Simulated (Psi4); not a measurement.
**CuSH (SMILES [SH][Cu]): BP86/pcseg-1 (sweep point 2)**

What is the vertical electron affinity of CuSH at BP86/pcseg-1 (sweep point 2)? 

The calculation is run with Psi4 1.11.

2 further runs of the same task are left out: 2 that didn't finish.

## 1. The molecule

The species is CuSH (3 atoms), meant as a singlet with charge 0. As SMILES, `[SH][Cu]`. Geometry: relaxed at PBE0-D4/def2-TZVP.

Bond lengths: S1–Cu2 2.117 Å, S1–H3 1.346 Å. Angles: Cu2–S1–H3 93.6°.

## 2. A single-point energy at BP86/pcseg-1 (sweep point 2)

Contents of job.in:

```
memory 1600 MB

molecule system {
  S     -0.511900     0.570500    -0.230300
  Cu     1.309500     0.076500     0.729600
  H     -0.808400    -0.711800    -0.512600
  units angstrom
  symmetry c1
}

set puream true
set scf_type pk
set dft_radial_points 99
set dft_spherical_points 590

energy_value, wavefunction = energy('bp86/pcseg-1', return_wfn=True)
print_variables()
```

Run with:

```bash
$ psi4 -i job.in -o job.out -n 1
```

job.out:

```text
[...]
  Running in c1 symmetry.
[...]
  Nuclear repulsion =  128.208874366205379
[...]
  Multiplicity = 1
[...]
  Nalpha       = 23
  Nbeta        = 23
[...]
    Number of basis functions: 54
[...]
   @RKS iter   1: -2037.24475907257488   -1.60657e-01   3.50382e-02 ADIIS/DIIS
[...]
   @RKS iter  12: -2039.44825578120026   -8.34211e-09   4.96697e-07 DIIS
[...]
    Orbital Energies [Eh]
    ---------------------
    Doubly Occupied:
       1A   -321.491658     2A    -88.066032     3A    -38.216752
       4A    -33.528879     5A    -33.526297     6A    -33.525123
       7A     -7.653227     8A     -5.679104     9A     -5.676248
      10A     -5.669392    11A     -4.089723    12A     -2.650388
      13A     -2.640062    14A     -2.637583    15A     -0.627937
      16A     -0.350691    17A     -0.279766    18A     -0.244752
      19A     -0.222608    20A     -0.216129    21A     -0.215606
      22A     -0.209707    23A     -0.185625
[...]
  @RKS Final Energy: -2039.44825578120026
   => Energetics <=
    Nuclear Repulsion Energy =            128.2088743662053787
    One-Electron Energy =               -3094.2094260019966896
    Two-Electron Energy =                1020.1293388538771296
    DFT Exchange-Correlation Energy =     -93.5770429992858652
    Empirical Dispersion Energy =           0.0000000000000000
    VV10 Nonlocal Energy =                  0.0000000000000000
    Total Energy =                      -2039.4482557812002597
[...]
 Multipole Moments:
 ------------------------------------------------------------------------------------
     Multipole            Electronic (a.u.)      Nuclear  (a.u.)        Total (a.u.)
 ------------------------------------------------------------------------------------
 L = 1.  Multiply by 2.5417464519 to convert [e a0] to [Debye]
 Dipole X            :          6.3390035           -4.9853963            1.3536072
 Dipole Y            :         -0.5133840           -0.1487443           -0.6621283
 Dipole Z            :         -0.0000000            0.0000000           -0.0000000
 Magnitude           :                                                    1.5068731
[...]
```

Wall time 4.2 s (1 thread of Intel Xeon Platinum 8375C at 2.90GHz (Ice Lake), shared host); peak memory 0.45 GiB.

## 3. The doublet anion at the same level

Contents of job.inp:

```
memory 1600 mb

molecule system {
  -1 2
  S     -0.511900     0.570500    -0.230300
  Cu     1.309500     0.076500     0.729600
  H     -0.808400    -0.711800    -0.512600
  symmetry c1
}

set reference uks
set puream true
set scf_type pk
set dft_radial_points 99
set dft_spherical_points 590
set maxiter 150

e = energy("bp86/pcseg-1")
```

Run with:

```bash
$ psi4 -n 1 job.inp job.out
```

job.out:

```text
[...]
  Running in c1 symmetry.
[...]
  Nuclear repulsion =  128.208874366205379
[...]
  Multiplicity = 2
[...]
  Nalpha       = 24
  Nbeta        = 23
[...]
    Number of basis functions: 54
[...]
   @UKS iter   1: -2037.01467261863991    6.94295e-02   3.55883e-02 ADIIS/DIIS
[...]
   @UKS iter  13: -2039.47397352264284   -7.59246e-09   4.97140e-07 DIIS
[...]
   @S^2 Observed:                7.516769385E-01
[...]
    Orbital Energies [Eh]
    ---------------------
    Alpha Occupied:
       1A   -321.258799     2A    -87.860396     3A    -37.986836
       4A    -33.300815     5A    -33.295153     6A    -33.293614
       7A     -7.447123     8A     -5.473977     9A     -5.468409
      10A     -5.464680    11A     -3.853242    12A     -2.414702
      13A     -2.403017    14A     -2.400078    15A     -0.428198
      16A     -0.153813    17A     -0.073455    18A     -0.030873
      19A      0.011498    20A      0.014138    21A      0.021735
      22A      0.021774    23A      0.032151    24A      0.072058
    Alpha Virtual:
      25A      0.187301    26A      0.278159    27A      0.296952
[...]
  @UKS Final Energy: -2039.47397352264284
   => Energetics <=
    Nuclear Repulsion Energy =            128.2088743662053787
    One-Electron Energy =               -3104.4966870504795224
    Two-Electron Energy =                1030.5696352199936427
    DFT Exchange-Correlation Energy =     -93.7557960583622787
    Empirical Dispersion Energy =           0.0000000000000000
    VV10 Nonlocal Energy =                  0.0000000000000000
    Total Energy =                      -2039.4739735226428365
[...]
 Multipole Moments:
 ------------------------------------------------------------------------------------
     Multipole            Electronic (a.u.)      Nuclear  (a.u.)        Total (a.u.)
 ------------------------------------------------------------------------------------
 L = 1.  Multiply by 2.5417464519 to convert [e a0] to [Debye]
 Dipole X            :          5.3307367           -4.9853963            0.3453404
 Dipole Y            :         -0.2275559           -0.1487443           -0.3763002
 Dipole Z            :          0.0000000            0.0000000            0.0000000
 Magnitude           :                                                    0.5107464
[...]
```

Run time: 5.7 s. Hardware: 1 thread of Intel Xeon Platinum 8375C at 2.90GHz (Ice Lake), shared host; peak memory 0.45 GiB.

## 4. Summary of results

Level: BP86/pcseg-1 (sweep point 2).

| quantity | value |
| --- | --- |
| singlet CuSH: total energy | -2039.44826 Eh |
| singlet CuSH: dipole moment | 3.83 D |
| singlet CuSH: HOMO energy | -5.05 eV |
| singlet CuSH: LUMO energy | -3.30 eV |
| singlet CuSH: HOMO–LUMO gap | 1.75 eV |
| doublet anion: total energy | -2039.47397 Eh |
| doublet anion: HOMO energy (highest over α and β) | 1.96 eV |
| doublet anion: LUMO energy (lowest over α and β) | 2.82 eV |
| doublet anion: ⟨S²⟩ | 0.752 |
| vertical electron affinity (to the doublet anion) | 0.700 eV |

In words: At fixed nuclei the extra electron is bound by 0.70 eV (67.5 kJ/mol). The basis has no diffuse functions, so the error can be as large as this value. The HOMO (doublet anion) lies at positive energy, 1.96 eV, as semi-local functionals often give for anions; only total energies tell whether the electron is bound.
